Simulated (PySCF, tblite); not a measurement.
# C₅H₁₁BrOSi: geometry, infrared bands and NMR shifts

Aim: predict the infrared bands and NMR shifts of C₅H₁₁BrOSi (`CO[C@@H]([SiH2]Br)C1CC1`).

The runs use tblite 0.8.0 and PySCF 2.14.0, with density-fitted response routines of our own; the level of theory stands in each step. All values are computed, except where a source is named. Atoms are numbered from 0 throughout.

**1. The molecule as given**

19 atoms, charge 0, multiplicity 1; geometry from: force field or distance geometry start.

Bonds of the start (Å): C0–O1 1.44, O1–C2 1.43, C2–Si3 1.94, Si3–Br4 2.23, C2–C5 1.53, C5–C6 1.50, C6–C7 1.50, C7–C5 1.50, C0–H8 1.10, C0–H9 1.10, C0–H10 1.08, C2–H11 1.10, Si3–H12 1.49, Si3–H13 1.48, C5–H14 1.09, C6–H15 1.08, C6–H16 1.09, C7–H17 1.09, C7–H18 1.08.

**2. Geometry optimisation with GFN2-xTB**

The job: settings as JSON, then the geometry in Å.

```
{"job": {"kind": "relax", "xc": "GFN2-xTB", "basis": "xTB"}, "charge": 0, "multiplicity": 1}
C      2.420800    -0.533500     0.425000
O      1.550000     0.106300    -0.525600
C      0.271700     0.432300     0.038700
Si    -0.062500     2.340500     0.153800
Br    -1.924600     2.677000     1.335400
C     -0.766800    -0.284100    -0.822200
C     -2.040800    -0.824000    -0.233300
C     -0.952500    -1.768500    -0.658600
H      1.982900    -1.479000     0.766200
H      2.593100     0.128200     1.283200
H      3.362700    -0.743700    -0.067100
H      0.190700     0.058700     1.067800
H      1.052200     2.995800     0.898700
H     -0.210700     2.947900    -1.187000
H     -0.787900     0.102900    -1.835900
H     -2.943300    -0.771700    -0.821800
H     -2.220800    -0.720600     0.837800
H     -1.121500    -2.362400    -1.562400
H     -0.402700    -2.292800     0.112100
```

Run with:

```console
> OMP_NUM_THREADS=1 python probes_run.py task.json out
```

The driver reads the jobs from task.json and runs them one after another.

What it wrote:

```text
step      E/eV     max force
  0    -713.03165    1.256
  1    -713.08672    0.604
  2    -713.11737    0.558
  3    -713.13663    0.481
  4    -713.15642    0.270
  5    -713.16737    0.218
  6    -713.17424    0.153
  7    -713.17848    0.186
  8    -713.18228    0.167
  9    -713.18563    0.150
 10    -713.18848    0.161
 11    -713.19076    0.160
 12    -713.19297    0.178
 13    -713.19541    0.136
 14    -713.19769    0.124
 15    -713.19928    0.104
 16    -713.20033    0.078
 17    -713.20117    0.065
 18    -713.20203    0.071
 19    -713.20298    0.091
 20    -713.20396    0.084
 21    -713.20497    0.069
 22    -713.20613    0.074
 23    -713.20758    0.095
 24    -713.20924    0.116
 25    -713.21087    0.106
 26    -713.21219    0.092
 27    -713.21324    0.067
 28    -713.21417    0.064
 29    -713.21501    0.066
 30    -713.21578    0.073
 31    -713.21659    0.079
 32    -713.21754    0.078
 33    -713.21864    0.088
 34    -713.21976    0.082
 35    -713.22076    0.070
 36    -713.22181    0.078
 37    -713.22325    0.101
 38    -713.22517    0.127
 39    -713.22715    0.112
 40    -713.22877    0.103
 41    -713.22997    0.130
 42    -713.23183    0.139
 43    -713.23412    0.116
 44    -713.23790    0.111
 45    -713.23961    0.105
 46    -713.24191    0.104
 47    -713.24357    0.090
 48    -713.24484    0.152
 49    -713.24702    0.098
 50    -713.24961    0.115
 51    -713.25276    0.125
 52    -713.25558    0.136
 53    -713.25856    0.139
 54    -713.26221    0.178
 55    -713.26643    0.192
 56    -713.26616    0.357
 57    -713.27306    0.158
 58    -713.27576    0.131
 59    -713.28200    0.147
 60    -713.28453    0.131
 61    -713.28945    0.122
 62    -713.29156    0.113
 63    -713.29397    0.117
 64    -713.29606    0.106
 65    -713.29641    0.162
 66    -713.29802    0.083
 67    -713.29858    0.058
 68    -713.29961    0.049
 69    -713.30010    0.046
 70    -713.30058    0.047
 71    -713.30106    0.054
 72    -713.30196    0.063
 73    -713.30327    0.079
 74    -713.30475    0.084
 75    -713.30587    0.086
 76    -713.30674    0.074
 77    -713.30780    0.068
 78    -713.30917    0.087
 79    -713.31059    0.080
 80    -713.31169    0.075
 81    -713.31248    0.056
 82    -713.31305    0.050
 83    -713.31392    0.065
 84    -713.31460    0.073
 85    -713.31518    0.073
 86    -713.31569    0.058
 87    -713.31622    0.059
 88    -713.31670    0.045
 89    -713.31703    0.035
 90    -713.31722    0.027
 91    -713.31737    0.029
 92    -713.31753    0.036
 93    -713.31768    0.030
 94    -713.31777    0.014
 95    -713.31782    0.012
 96    -713.31785    0.012
 97    -713.31788    0.017
 98    -713.31792    0.022
 99    -713.31797    0.025
100    -713.31804    0.024
101    -713.31813    0.024
102    -713.31825    0.029
103    -713.31837    0.025
104    -713.31848    0.030
105    -713.31859    0.028
106    -713.31872    0.024
107    -713.31885    0.022
108    -713.31893    0.016
109    -713.31897    0.012
110    -713.31900    0.015
111    -713.31903    0.018
112    -713.31907    0.020
113    -713.31910    0.020
114    -713.31913    0.018
115    -713.31915    0.014
116    -713.31918    0.014
117    -713.31921    0.013
118    -713.31924    0.013
119    -713.31926    0.011
120    -713.31929    0.016
121    -713.31934    0.026
122    -713.31942    0.028
123    -713.31949    0.025
124    -713.31955    0.022
125    -713.31959    0.015
126    -713.31962    0.015
127    -713.31964    0.014
128    -713.31967    0.012
129    -713.31970    0.010
```

Relaxation path: (not every step is listed)

| step | energy from step 0 (eV) | largest force (eV/Å) |
| --- | --- | --- |
| 0 | 0.0000 | 1.2561 |
| 1 | -0.0551 | 0.6043 |
| 2 | -0.0857 | 0.5585 |
| 3 | -0.1050 | 0.4811 |
| 4 | -0.1248 | 0.2700 |
| 5 | -0.1357 | 0.2181 |
| 6 | -0.1426 | 0.1526 |
| 7 | -0.1468 | 0.1855 |
| 8 | -0.1506 | 0.1669 |
| 19 | -0.1713 | 0.0906 |
| 30 | -0.1841 | 0.0727 |
| 41 | -0.1983 | 0.1302 |
| 52 | -0.2239 | 0.1364 |
| 63 | -0.2623 | 0.1167 |
| 74 | -0.2731 | 0.0837 |
| 85 | -0.2835 | 0.0729 |
| 96 | -0.2862 | 0.0120 |
| 107 | -0.2872 | 0.0218 |
| 118 | -0.2876 | 0.0127 |
| 124 | -0.2879 | 0.0222 |
| 125 | -0.2879 | 0.0149 |
| 126 | -0.2880 | 0.0154 |
| 127 | -0.2880 | 0.0137 |
| 128 | -0.2880 | 0.0121 |
| 129 | -0.2880 | 0.0102 |

Close pairs (by a distance rule), those that changed most:

| bond | before (Å) | after (Å) | change (Å) |
| --- | --- | --- | --- |
| Si3–H12 | 1.492 | 1.454 | -0.038 |
| C2–Si3 | 1.941 | 1.905 | -0.036 |
| C0–O1 | 1.439 | 1.406 | -0.033 |
| Si3–H13 | 1.479 | 1.454 | -0.025 |
| C2–C5 | 1.527 | 1.512 | -0.016 |
| C7–H17 | 1.095 | 1.080 | -0.015 |
| Si3–Br4 | 2.231 | 2.218 | -0.013 |
| C6–H16 | 1.091 | 1.080 | -0.011 |

The end geometry stands in the next job.

**3. Harmonic vibrations with GFN2-xTB**

The job: settings as JSON, then the geometry in Å.

```
{"job": {"kind": "ir", "xc": "GFN2-xTB", "basis": "xTB"}, "charge": 0, "multiplicity": 1}
C      2.329271    -0.654987     0.094861
O      1.639955     0.558418    -0.075176
C      0.260872     0.520883     0.278322
Si    -0.133611     2.382099     0.188426
Br    -2.200795     2.720901     0.916269
C     -0.564687    -0.333145    -0.656683
C     -1.957568    -0.731480    -0.271658
C     -0.875444    -1.764973    -0.327093
H      1.949813    -1.428894    -0.579361
H      2.245605    -1.010028     1.129583
H      3.373218    -0.450753    -0.136576
H      0.156111     0.128380     1.304404
H      0.724945     3.135164     1.088081
H     -0.126119     2.852919    -1.187631
H     -0.385515    -0.097019    -1.700561
H     -2.718847    -0.736050    -1.036092
H     -2.326665    -0.430323     0.697238
H     -0.890012    -2.487377    -1.129678
H     -0.510331    -2.164482     0.608157
```

What it wrote:

```text
mode    cm-1     km/mol
  1      26.8      5.72
  2      74.1      4.97
  3      91.6      1.60
  4      96.5      5.30
  5     155.6      4.25
  6     165.3      5.72
  7     193.5      0.75
  8     286.2      7.69
  9     341.5      1.91
 10     346.4     10.77
 11     444.3     24.86
 12     477.2     18.66
 13     481.8     76.83
 14     582.6      3.41
 15     715.9    460.80
 16     757.2    200.14
 17     768.6     65.76
 18     806.4      7.48
 19     855.5      5.50
 20     912.4     12.93
 21     964.4     20.59
 22     987.8      9.54
 23    1023.6     14.78
 24    1076.4      2.03
 25    1081.5     30.10
 26    1089.1     59.85
 27    1112.4      1.01
 28    1127.0     11.24
 29    1136.2      2.78
 30    1154.1      2.52
 31    1158.8      3.18
 32    1226.9      5.16
 33    1254.3      1.63
 34    1289.0      6.67
 35    1391.4      3.17
 36    1404.5      1.17
 37    1441.8      0.06
 38    1469.3      3.97
 39    1489.2      3.86
 40    1491.5      2.25
 41    2332.9    293.75
 42    2343.8    145.53
 43    2811.0     66.86
 44    2908.3     48.23
 45    2946.3     37.85
 46    3024.0     25.27
 47    3029.9     24.74
 48    3079.9     25.28
 49    3086.9      9.94
 50    3096.0     27.40
 51    3110.4     44.65
```

The strongest bands and the atoms that carry them (share of the mass-weighted mode):

| cm⁻¹ | km/mol | atoms |
| --- | --- | --- |
| 482 | 76.8 | H12 28 %, Si3 26 %, H13 26 % |
| 716 | 460.8 | H13 45 %, H12 42 % |
| 757 | 200.1 | H13 48 %, H12 42 % |
| 769 | 65.8 | C2 30 %, Si3 12 % |
| 1089 | 59.9 | O1 36 %, C0 18 %, C2 11 %, H15 10 % |
| 2333 | 293.8 | H13 73 %, H12 23 % |
| 2344 | 145.5 | H12 74 %, H13 24 % |
| 2811 | 66.9 | H11 93 % |

**4. NMR shieldings: PBE0/pcSseg-1**

Same as in step 3 but for these lines:

```diff
@@ -1,2 +1,2 @@
-{"job": {"kind": "ir", "xc": "GFN2-xTB", "basis": "xTB"}, "charge": 0, "multiplicity": 1}
+{"job": {"kind": "nmr", "xc": "PBE0", "basis": "pcSseg-1"}, "charge": 0, "multiplicity": 1}
 C      2.329271    -0.654987     0.094861
```

Method: GIAO PBE0/pcSseg-1 NMR shielding, non-relativistic, gas phase.

What it wrote:

```text
coarse grid: 72016 points
cycle   1  E = -3134.8903363167  dE = -2.396e-01  |g| = 8.696e-01  |ddm| = 3.923e+00
cycle   2  E = -3134.8444213638  dE =  4.591e-02  |g| = 8.331e-01  |ddm| = 1.207e+00
cycle   3  E = -3134.9530271667  dE = -1.086e-01  |g| = 2.582e-01  |ddm| = 9.215e-01
cycle   4  E = -3134.9637580510  dE = -1.073e-02  |g| = 5.007e-02  |ddm| = 2.048e-01
cycle   5  E = -3134.9642071858  dE = -4.491e-04  |g| = 1.499e-02  |ddm| = 5.401e-02
cycle   6  E = -3134.9642583158  dE = -5.113e-05  |g| = 2.216e-03  |ddm| = 1.420e-02
cycle   7  E = -3134.9642589742  dE = -6.584e-07  |g| = 7.013e-04  |ddm| = 2.316e-03
final grid: 151344 points
cycle   8  E = -3134.9643461456  dE = -6.531e-08  |g| = 7.860e-04  |ddm| = 2.501e-03
cycle   9  E = -3134.9643460998  dE =  4.577e-08  |g| = 9.087e-04  |ddm| = 1.449e-03
cycle  10  E = -3134.9643462771  dE = -1.772e-07  |g| = 6.162e-05  |ddm| = 7.589e-04
cycle  11  E = -3134.9643462778  dE = -7.685e-10  |g| = 1.031e-05  |ddm| = 6.366e-05
converged SCF energy = -3134.9643462778

GIAO shielding tensors (ppm)
atom      isotropic    diamagn.    paramagn.     s11        s22        s33       span
  0 C      126.229     245.340    -119.110     89.550    108.394    180.744     91.194
  1 O      303.638     397.635     -93.997    258.006    304.585    348.323     90.317
  2 C      103.638     248.874    -145.235     77.723     89.366    143.825     66.102
  3 Si     373.001     877.860    -504.859    356.304    362.322    400.378     44.074
  4 Br    2768.027    3125.476    -357.448   2605.397   2823.323   2875.363    269.966
  5 C      173.111     250.400     -77.290    144.470    153.554    221.307     76.838
  6 C      185.154     253.977     -68.823    154.317    181.983    219.162     64.845
  7 C      177.366     253.139     -75.773    142.266    175.622    214.210     71.944
  8 H       27.476      30.897      -3.421     22.413     26.974     33.040     10.626
  9 H       28.738      30.150      -1.413     25.199     26.079     34.935      9.736
 10 H       27.825      28.571      -0.745     23.397     25.360     34.719     11.323
 11 H       29.284      33.415      -4.131     26.312     29.946     31.595      5.283
 12 H       26.589      27.924      -1.335     21.395     25.726     32.647     11.252
 13 H       26.660      28.433      -1.774     22.290     25.604     32.086      9.796
 14 H       30.892      33.250      -2.357     25.249     28.092     39.337     14.088
 15 H       31.117      31.008       0.109     25.481     26.815     41.054     15.573
 16 H       31.136      32.355      -1.219     25.457     28.944     39.007     13.551
 17 H       31.015      30.803       0.213     25.226     26.456     41.364     16.139
 18 H       31.565      32.381      -0.815     26.479     28.654     39.562     13.083
```

Wall time 2.2 min (1 thread of Intel Xeon at 2.50GHz, shared host); peak memory 0.94 GiB.

The references, computed at this level on geometries of the same kind, shield at (ppm): ¹H TMS 31.72, ¹³C TMS 186.9, ²⁹Si TMS 349.2, ¹⁷O H2O 336.1, ⁷⁹Br HBr 2622. Their shielding less the atom's gives the shift. The references are single molecules in the gas phase, so shifts against H2O, NH3, PH3, H3PO4 or CFCl3 are not on the usual liquid scales and can be off by tens of ppm. Atoms listed in one row are averaged.

| atoms | environment | σ (ppm) | δ (ppm) | δ scaled to CDCl3 |
| --- | --- | --- | --- | --- |
| C2 | sp3 CH bonded to O and Si | 103.6 | 83.3 | 79.4 |
| C0 | methyl carbon bonded to O | 126.2 | 60.7 | 57.3 |
| C5 | three-membered-ring carbon | 173.1 | 13.8 | 11.6 |
| C7 | three-membered-ring carbon | 177.4 | 9.6 | 7.4 |
| C6 | three-membered-ring carbon | 185.2 | 1.8 | -0.2 |
| H12 | hydrogen on a silicon bonded to C, Br | 26.59 | 5.13 | – |
| H13 | hydrogen on a silicon bonded to C, Br | 26.66 | 5.06 | – |
| H8, H9, H10 | hydrogen on a methyl carbon bonded to O | 28.01 | 3.70 | 3.60 |
| H11 | hydrogen on an sp3 CH bonded to O and Si | 29.28 | 2.43 | 2.40 |
| H14 | hydrogen on a three-membered-ring carbon | 30.89 | 0.82 | 0.88 |
| H17 | hydrogen on a three-membered-ring carbon | 31.02 | 0.70 | 0.77 |
| H15 | hydrogen on a three-membered-ring carbon | 31.12 | 0.60 | 0.67 |
| H16 | hydrogen on a three-membered-ring carbon | 31.14 | 0.58 | 0.65 |
| H18 | hydrogen on a three-membered-ring carbon | 31.57 | 0.15 | 0.25 |
| O1 | ether oxygen | 303.6 | 32.4 | – |
| Si3 | silicon bonded to C, Br, 2 H | 373.0 | -23.8 | – |
| Br4 | bromine bonded to Si | 2768 | -146 | – |

The scaled column applies a straight-line fit of computed shieldings to shifts measured in CDCl3, with any fitted terms for Cl, Br or S neighbours (root-mean-square error 0.16 ppm for H, 1.9 ppm for C).

The run also stored atomic charges by several schemes (e):

| atoms | Mulliken | IAO | Hirshfeld | ESP fit |
| --- | --- | --- | --- | --- |
| C0 | -0.01 | -0.20 | -0.04 | -0.19 |
| O1 | -0.53 | -0.40 | -0.14 | -0.18 |
| C2 | -0.13 | -0.18 | -0.04 | -0.24 |
| Si3 | 0.78 | 0.75 | 0.33 | 0.05 |
| Br4 | -0.39 | -0.29 | -0.12 | -0.15 |
| C5 | -0.31 | -0.15 | -0.05 | 0.06 |
| C6 | -0.17 | -0.29 | -0.09 | -0.39 |
| C7 | -0.18 | -0.30 | -0.09 | -0.26 |

Mayer bond orders: C0–O1 0.92, O1–C2 0.88, C2–Si3 0.86, Si3–Br4 0.91, C2–C5 1.00, C5–C6 0.94, C6–C7 0.98, C7–C5 0.94.

Ring of atoms C5, C6, C7: NICS(0) -43.4, NICS(1) -8.8, NICS(1)zz -22.1 ppm (means of both faces).

In rings of three or four atoms NICS is ruled by the nearby σ bonds, so it says little on aromaticity.

**5. Results**

```
                                                              quantity                                                     value
                             strongest single infrared mode (GFN2-xTB)                                      716 cm⁻¹, 461 km/mol
                                          zero-point energy (GFN2-xTB)                                             92.5 kcal/mol
                                ¹³C shifts against TMS (PBE0/pcSseg-1)                            83.3, 60.7, 13.8, 9.6, 1.8 ppm
¹H shifts against TMS (PBE0/pcSseg-1, means over atoms taken as alike)  5.13, 5.06, 3.70, 2.43, 0.82, 0.70, 0.60, 0.58, 0.15 ppm
                                ¹⁷O shifts against H2O (PBE0/pcSseg-1)                                                  32.4 ppm
                               ²⁹Si shifts against TMS (PBE0/pcSseg-1)                                                 -23.8 ppm
                               ⁷⁹Br shifts against HBr (PBE0/pcSseg-1)                                                  -146 ppm
```

**Reading.** Relaxing lowered the energy by 0.288 eV in 129 steps; the close pair that moved most is Si3–H12, from 1.492 to 1.454 Å. All 51 modes are real, so the xTB geometry is a minimum. The strongest single mode, at 716 cm⁻¹, moves mainly H13 and H12. Unscaled tight-binding wavenumbers are off by several per cent, some by more. Its intensities can rank the bands wrongly. At PBE0/pcSseg-1: Shielding is most anisotropic at Br4 (span 270 ppm, paramagnetic term -357 ppm). Spin-orbit coupling is left out, which matters for shieldings and couplings at and beside the heavy atoms.
